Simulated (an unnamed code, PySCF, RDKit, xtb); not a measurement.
**[Si2N2H7]+: a search for the lowest isomer**

Task: start from the formula [Si2N2H7]+ (charge +1), draw up candidate structures, narrow them down in stages, and characterise the one that lies lowest at 298.15 K.

Plan: many cheap relaxations first (GFN2-xTB), then density-functional screening, relaxation at r2SCAN-D4/def2-SVP, vibrations and a final energy. The numbers are computed, not measured.

7 further runs of the same task are left out: 7 set aside as unsound or not needed.

### 1 Candidates

All bonding patterns within simple valence rules are listed by program: one Lewis structure each, at most two rings and one unusual centre or charged pair. O–O, O–halogen and N–halogen bonds and N–N–N chains are not drawn. That gives 94 candidates.

c001 [NH3+]N[Si][SiH3] (triplet); c007 [NH3+][Si-]1[NH2+][SiH2]1; c029 N=[SiH][SiH2][NH3+]; c036 [NH2+]1[SiH-][NH2+][SiH2]1; c073 N[N@H+]([SiH])[SiH3]; c084 N[SiH2][NH+]=[SiH2]; c091 N[Si@H]([NH3+])[SiH] (triplet); c097 [NH3+]/[SiH]=[NH+]\[SiH2-]; c098 [NH-][NH2+][SiH2][SiH2+]; c113 [SiH]N[NH2+][SiH3]; c123 N[NH+]1[SiH2][SiH2]1; c169 N[NH2+][SiH]=[SiH2]; c175 [SiH][NH2+]N[SiH3] (triplet); c200 [NH3+][N+](=[SiH2])[SiH2-]; c206 [NH3+]/[SiH]=N/[SiH3]; c207 [NH3+]N[SiH2][SiH] (triplet); c225 N=[NH+][SiH2][SiH3]; c240 N=[Si@H-]([NH3+])[SiH2+]; c270 N[SiH2][Si][NH3+]; c280 [SiH3][N@@H+]1[NH2+][SiH-]1; c288 [NH3+]/[SiH]=N\[SiH3]; c292 [NH3+][N@@H+]1[SiH-][SiH2]1; c293 [NH3+][Si@@H]1[NH2+][SiH-]1; c302 [NH3+]/[Si-]=[SiH]/[NH3+]; c303 N/[NH+]=[SiH]\[SiH3]; c307 [SiH3]/N=[NH+]\[SiH3]; c323 N[NH2+][Si][SiH3]; c344 N[NH2+][Si][SiH3] (triplet); c348 [SiH]N[NH2+][SiH3] (triplet); c349 [NH3+]N1[SiH2][SiH2]1; c357 [SiH][NH2+]N[SiH3]; c363 N[NH2+][SiH2][SiH]; c365 [NH-][N@H+]([SiH2+])[SiH3]; c370 N[NH+]([SiH2+])[SiH2-]; c374 [NH3+][Si@@H]1N[SiH2]1; c381 [NH-][NH2+][SiH+][SiH3]; c382 [NH2+]=N[SiH2][SiH3]; c436 [SiH3]/N=[NH+]/[SiH3]; c439 [NH3+][Si-]([NH3+])#[SiH]; c447 [NH3+]/N=[SiH]/[SiH3]; and 54 more.

Candidates are built by distance geometry, with a force field where one applies, in up to four conformers (letters a to d). 1 start with atoms placed at random is added, to find patterns that the rules miss.

### 2 Cheap relaxation of all starts

All 138 starts are relaxed the same way. One of them, c619a (enumerated, embedded by distance geometry and MMFF94), in full:

Contents of start.xyz:

```xyz
11
c619a
N      0.769656    -1.972277     1.938179
N      2.175451    -0.325368     0.671994
Si     1.293643    -1.713845     0.361962
Si    -0.352931    -1.496540    -1.236149
H      0.112740    -2.760112     1.935248
H      1.559031    -2.303001     2.474037
H      2.259080    -2.763400     0.046382
H      1.525345     0.259573     1.203744
H      2.919919    -0.542903     1.332927
H     -1.096309    -2.825230    -1.386791
H     -1.321748    -0.438794    -0.826271
```

The run is started by

```console
$ xtb start.xyz --gfn 2 --opt --chrg 1
```

Output (excerpt; [...] marks lines left out):

```text
* xtb version 6.7.1
[...]
          :  # basis functions                  35          :
[...]
          :  # electrons                        24          :
[...]
          :  Hamiltonian                  GFN2-xTB          :
[...]
          :  net charge                          1          :
          :  unpaired electrons                  0          :
[...]
   *** convergence criteria satisfied after 13 iterations ***
[...]
   *** GEOMETRY OPTIMIZATION CONVERGED AFTER 40 ITERATIONS ***
[...]
   *** convergence criteria satisfied after 3 iterations ***
[...]
         ::                     SUMMARY                     ::
         :::::::::::::::::::::::::::::::::::::::::::::::::::::
         :: total energy             -12.469919110700 Eh    ::
         :: gradient norm              0.000508072020 Eh/a0 ::
         :: HOMO-LUMO gap              1.943913762648 eV    ::
         ::.................................................::
         :: SCC energy               -12.613559650294 Eh    ::
         :: -> isotropic ES            0.119489105565 Eh    ::
         :: -> anisotropic ES         -0.007505062445 Eh    ::
         :: -> anisotropic XC         -0.006505685940 Eh    ::
         :: -> dispersion             -0.005831380654 Eh    ::
         :: repulsion energy           0.143640539595 Eh    ::
         :: add. restraining           0.000000000000 Eh    ::
         :: total charge               1.000000000000 e     ::
         :::::::::::::::::::::::::::::::::::::::::::::::::::::
[...]
        12        2.0000           -0.5395310             -14.6814 (HOMO)
        13                         -0.4680935             -12.7375 (LUMO)
[...]
          | TOTAL ENERGY              -12.469919110700 Eh   |
          | GRADIENT NORM               0.000508072020 Eh/α |
          | HOMO-LUMO GAP               1.943913762648 eV   |
           -------------------------------------------------
[...]
```

### 3 The minima found

137 of the 138 relaxations converged; 33 ended on a minimum already found. 104 distinct structures remain, the lowest 22 here:

```csv
label,start,SMILES after,spin,energy (kcal/mol),note
c670a,drawn,N1[SiH2][NH2+][SiH2]1,singlet,0.0,
c943a,drawn,[NH2+]=[SiH]N[SiH3],singlet,6.4,
c943b,drawn,[NH2+]=[SiH]N[SiH3],singlet,6.5,
c349a,drawn,[NH3+][SiH2]N=[SiH2],singlet,8.8,bonds changed
c562b,drawn,N[SiH2][NH+]=[SiH2],singlet,9.4,bonds changed
c084a,drawn,N[SiH2][NH+]=[SiH2],singlet,9.7,
c459a,drawn,N[Si](=[NH2+])[SiH3],singlet,23.9,
c760b,drawn,N=[SiH][NH2+][SiH3],singlet,25.7,
c545b,drawn,N[SiH2][SiH]=[NH2+],singlet,27.7,
c967a,drawn,N[SiH2][SiH]=[NH2+],singlet,28.1,bonds changed
c773a,drawn,N[SiH2][SiH]=[NH2+],singlet,28.2,bonds changed
c545a,drawn,N[SiH2][SiH]=[NH2+],singlet,28.4,
c796a,drawn,N[Si][NH2+][SiH3],singlet,31.2,
c206a,drawn,[NH3+]/[SiH]=N/[SiH3],singlet,32.1,
c519a,drawn,[NH3+][Si]N[SiH3],singlet,33.4,
c465b,drawn,N[Si@@H]1[NH2+][SiH2]1,singlet,39.4,bonds changed
c036a,drawn,[NH2]1[SiH][NH2][SiH2]1 ‡,singlet,39.8,
c619a,drawn,N[SiH](N)[SiH2+],singlet,40.3,
c832a,drawn,N[SiH2][NH2+][SiH],singlet,41.4,
c832b,drawn,N[SiH2][NH2+][SiH],singlet,42.2,
c029a,drawn,N=[SiH][SiH2][NH3+],singlet,43.9,
c483a,drawn,N=[Si]([NH3+])[SiH3],singlet,47.1,
```

‡ marks the bonded skeleton alone, with all bonds drawn single: no Lewis structure was assigned that passes a check against the bond lengths.

GFN2-xTB has no spin polarisation, so it can't rank spin states and is rough for open shells.

### 4 Second filter: single points

A choice of the minima (the low ones first, few conformers of a pattern, up to a cap) and the lowest that fell apart get a single point at r2SCAN-D4/def2-SVP on the tight-binding geometry, and one at HF/STO-3G for comparison. The lowest singlets are also tried as triplets at the same geometry (label ending in t). Within 40 kcal/mol but not screened, among others: c773a, c545a. The first, c670a:

Contents of input.yaml:

```yaml
crystal:
  periodic: [false, false, false]
  atoms:
    - {symbol: N, position_ang: [1.202989, -2.353406, 1.585759]}
    - {symbol: "N", position_ang: [0.637530, -0.898553, -0.210169]}
    - {symbol: Si, position_ang: [1.695915, -2.459403, -0.075275]}
    - {symbol: Si, position_ang: [0.201771, -0.936302, 1.629471]}
    - {symbol: H, position_ang: [1.441826, -2.968773, 2.345020]}
    - {symbol: H, position_ang: [1.036299, -3.471397, -0.877628]}
    - {symbol: H, position_ang: [3.059581, -2.055556, -0.362187]}
    - {symbol: H, position_ang: [-0.157502, -0.974117, -0.839022]}
    - {symbol: H, position_ang: [1.139755, -0.068934, -0.511657]}
    - {symbol: H, position_ang: [0.799470, 0.247964, 2.216092]}
    - {symbol: H, position_ang: [-1.229142, -1.164946, 1.704439]}
basis:
  gaussian: {orbitals: def2-SVP}
total_charge: 1
hamiltonian: {xc: {name: r2SCAN}, dispersion: d4}
scf: {lower_state_search: off}
output: {orbitals: {seedname: orbitals}}
```

The run is started by

```console
$ dft run input.yaml --threads 2 --pin off --max-ram 4350MiB --events-out events.jsonl --progress --plain --runs-dir runs
```

Output (excerpt; [...] marks lines left out):

```text
Warning: RAYON_NUM_THREADS=2 ignored (pool sized by the plan → 2); use --threads N
Functional definition: r2SCAN
  name "r2SCAN"
[...]
1142 factors; their error is unknown
[...]
mean field -18834.16495186 eV, -692.1427957254 hartree, gradient 4.8e-6 eV, S^2 0.000000; 0 other end points of the search recorded, 0 dependent functions left out
reference -18834.16496222 eV, -692.1427961061 hartree; 24, 24 occupied and 75, 75 virtual orbitals, 1142 factors
Total energy: -18834.21690615 eV, -692.1447050104 hartree
Checks for a lower state left out: stability, starts, cluster_reference, orbital_swaps, neighbouring_geometries, increment
```

Wall time 1.8 s (2 threads of Intel Xeon Platinum 8259CL at 2.50GHz (Skylake/Cascade Lake), shared host); peak memory 0.14 GiB.

Relative energies in kcal/mol, each column from its lowest structure that stays in one piece:

```csv
label,SMILES,spin,GFN2-xTB,HF/STO-3G,r2SCAN-D4/def2-SVP
c670a,N1[SiH2][NH2+][SiH2]1,singlet,0.0,0.0,0.0
c943a,[NH2+]=[SiH]N[SiH3],singlet,6.4,34.0,15.9
c943b,[NH2+]=[SiH]N[SiH3],singlet,6.5,34.4,16.9
c459a,N[Si](=[NH2+])[SiH3],singlet,23.9,33.0,19.0
c036a,[NH2]1[SiH][NH2][SiH2]1 ‡,singlet,39.8,14.3,24.9
c519a,[NH3+][Si]N[SiH3],singlet,33.4,25.3,26.0
c349a,[NH3+][SiH2]N=[SiH2],singlet,8.8,77.2,28.7
c562b,N[SiH2][NH+]=[SiH2],singlet,9.4,48.2,29.2
c796a,N[Si][NH2+][SiH3],singlet,31.2,22.2,29.5
c465b,N[Si@@H]1[NH2+][SiH2]1,singlet,39.4,49.1,30.1
c084a,N[SiH2][NH+]=[SiH2],singlet,9.7,50.7,30.3
c967a,N[SiH2][SiH]=[NH2+],singlet,28.1,52.3,34.4
c545b,N[SiH2][SiH]=[NH2+],singlet,27.7,54.7,36.5
c206a,[NH3+]/[SiH]=N/[SiH3],singlet,32.1,92.5,54.4
c760b,N=[SiH][NH2+][SiH3],singlet,25.7,88.4,59.9
c555,[H][H].[NH2][SiH][NH][SiH] ‡,singlet,63.6,101.4,69.7
c670at,N1[SiH2][NH2+][SiH2]1,triplet,–,–,110.1
c943at,[NH2+]=[SiH]N[SiH3],triplet,–,–,120.9
```

‡ marks the bonded skeleton alone, with all bonds drawn single: no Lewis structure was assigned that passes a check against the bond lengths.

Measured from c670a, GFN2-xTB misplaces c760b by 34 kcal/mol against r2SCAN-D4/def2-SVP, so minima dropped on its energies alone could hide the lowest isomer.

### 5 A second chance for lost patterns

Some ordinary bonding patterns rearranged or fell apart under GFN2-xTB. Their starts are relaxed at r2SCAN-D4/def2-SVP instead (label ending in r). The first, c349ar:

Contents of input.yaml:

```yaml
crystal:
  periodic: [false, false, false]
  atoms:
    - {symbol: "N", position_ang: [1.826924, -2.310415, 0.357454]}
    - {symbol: "N", position_ang: [0.958449, -1.183135, 0.216812]}
    - {symbol: Si, position_ang: [0.683407, -0.236686, 1.586191]}
    - {symbol: Si, position_ang: [-0.700649, -1.457123, 0.175567]}
    - {symbol: H, position_ang: [2.813832, -2.048717, 0.508196]}
    - {symbol: H, position_ang: [1.616413, -2.990708, 1.156424]}
    - {symbol: H, position_ang: [1.854478, -2.887752, -0.504297]}
    - {symbol: H, position_ang: [1.243089, 1.077520, 1.189181]}
    - {symbol: H, position_ang: [1.440831, -0.987970, 2.650109]}
    - {symbol: H, position_ang: [-0.791636, -2.925945, 0.390155]}
    - {symbol: H, position_ang: [-1.071189, -1.024844, -1.124857]}
basis:
  gaussian:
    orbitals: def2-SVP
total_charge: 1
hamiltonian:
  xc: {name: r2SCAN}
  dispersion: d4
scf:
  lower_state_search: "off"
relax:
  f_tol: 0.01
output:
  orbitals: {seedname: orbitals}
```

The run is started by

```console
$ dft run input.yaml --threads 2 --pin off --max-ram 4350MiB --events-out events.jsonl --progress --plain --runs-dir runs
```

Output (excerpt; [...] marks lines left out):

```text
Warning: RAYON_NUM_THREADS=2 ignored (pool sized by the plan → 2); use --threads N
[...]
Functional definition: r2SCAN
  name "r2SCAN"
[...]
1142 factors; their error is unknown
[...]
mean field -18829.20237150 eV, -691.9604242610 hartree, gradient 5.2e-6 eV, S^2 0.000000; 0 other end points of the search recorded, 0 dependent functions left out
[...]
reference -18829.20238195 eV, -691.9604246449 hartree; 24, 24 occupied and 75, 75 virtual orbitals, 1142 factors
[...]
Atom 7 at     1.298247     1.042818     1.193902 Å, force    -0.001233    -0.002030     0.000837 eV/Å
Atom 8 at     0.746864    -0.531984     3.042487 Å, force    -0.000178     0.000504    -0.002584 eV/Å
Atom 9 at    -1.542236    -2.564545     0.721905 Å, force     0.001533     0.002062    -0.000953 eV/Å
Atom 10 at    -1.044616    -1.037431    -1.181165 Å, force     0.000398    -0.000771     0.002473 eV/Å
Dipole moment:     1.003089    -0.774752    -0.310898 e Å
Checks for a lower state left out: stability, starts, cluster_reference, orbital_swaps, neighbouring_geometries, increment
```

It took 22 s on 2 threads of Intel Xeon Platinum 8259CL at 2.50GHz (Skylake/Cascade Lake), shared host; peak memory 0.15 GiB.

Energies at r2SCAN-D4/def2-SVP after that relaxation, from the lowest structure of the screen (which was not relaxed at this level):

```csv
label,SMILES,spin,energy (kcal/mol)
c349ar,[NH3+]N1[SiH2][SiH2]1,singlet,82.1
c382ar,[NH2+]=N[SiH2][SiH3],singlet,95.8
```

### 6 Refinement at r2SCAN-D4/def2-SVP

4 candidates are relaxed at r2SCAN-D4/def2-SVP (chosen among the lowest in one piece). The first, c670a:

Contents of input.yaml:

```yaml
crystal:
  periodic: [false, false, false]
  atoms:
    - {symbol: N, position_ang: [1.202989, -2.353406, 1.585759]}
    - {symbol: "N", position_ang: [0.637530, -0.898553, -0.210169]}
    - {symbol: Si, position_ang: [1.695915, -2.459403, -0.075275]}
    - {symbol: Si, position_ang: [0.201771, -0.936302, 1.629471]}
    - {symbol: H, position_ang: [1.441826, -2.968773, 2.345020]}
    - {symbol: H, position_ang: [1.036299, -3.471397, -0.877628]}
    - {symbol: H, position_ang: [3.059581, -2.055556, -0.362187]}
    - {symbol: H, position_ang: [-0.157502, -0.974117, -0.839022]}
    - {symbol: H, position_ang: [1.139755, -0.068934, -0.511657]}
    - {symbol: H, position_ang: [0.799470, 0.247964, 2.216092]}
    - {symbol: H, position_ang: [-1.229142, -1.164946, 1.704439]}
basis:
  gaussian:
    orbitals: def2-SVP
total_charge: 1
magnetization:
  spin_polarized: false
hamiltonian:
  xc: r2scan
  dispersion: d4
scf:
  lower_state_search: "off"
relax:
  f_tol: 0.003
```

The run is started by

```console
$ dft run input.yaml --threads 2 --pin off --max-ram 4350MiB --events-out events.jsonl --progress --plain --runs-dir runs
```

Output (excerpt; [...] marks lines left out):

```text
Warning: RAYON_NUM_THREADS=2 ignored (pool sized by the plan → 2); use --threads N
[...]
Functional definition: r2SCAN
  name "r2SCAN"
[...]
1142 factors; their error is unknown
[...]
mean field -18834.16495151 eV, -692.1427957123 hartree, gradient 3.8e-6 eV, S^2 0.000000; 0 other end points of the search recorded, 0 dependent functions left out
[...]
reference -18834.16496187 eV, -692.1427960931 hartree; 24, 24 occupied and 75, 75 virtual orbitals, 1142 factors
[...]
Atom 7 at    -0.177008    -0.957055    -0.872386 Å, force    -0.000062     0.000262    -0.000315 eV/Å
Atom 8 at     1.142284    -0.034605    -0.539606 Å, force    -0.000150     0.000253    -0.000333 eV/Å
Atom 9 at     0.751264     0.266091     2.253087 Å, force    -0.000088     0.000026    -0.000076 eV/Å
Atom 10 at    -1.242788    -1.127331     1.750260 Å, force     0.000017    -0.000023    -0.000122 eV/Å
Dipole moment:    -0.087478     0.225401    -0.278092 e Å
Checks for a lower state left out: stability, starts, cluster_reference, orbital_swaps, neighbouring_geometries, increment
```

Run time: 11 s. Hardware: 2 threads of Intel Xeon Platinum 8259CL at 2.50GHz (Skylake/Cascade Lake), shared host; peak memory 0.15 GiB.

Energy change by step (eV): 0.0000, -0.1382, -0.1452, -0.1454, -0.1455, -0.1455.

After the run. Bond lengths: N1–Si3 1.732 Å, N2–Si3 1.897 Å, N1–Si4 1.732 Å, N2–Si4 1.897 Å, N1–H5 1.017 Å, Si3–H6 1.480 Å, Si3–H7 1.480 Å, N2–H8 1.028 Å, N2–H9 1.028 Å, Si4–H10 1.480 Å, Si4–H11 1.480 Å. Some angles: N1–Si3–N2 85.1°, Si3–N1–Si4 100.6°, Si3–N2–Si4 89.3°, N1–Si4–N2 85.1°, N1–Si3–H6 118.1°, N1–Si3–H7 118.1°, N2–Si3–H6 108.0°, N2–Si3–H7 108.0°, Si3–N1–H5 129.7°, Si4–N1–H5 129.7°.

(Continued in part 2 of 3.)
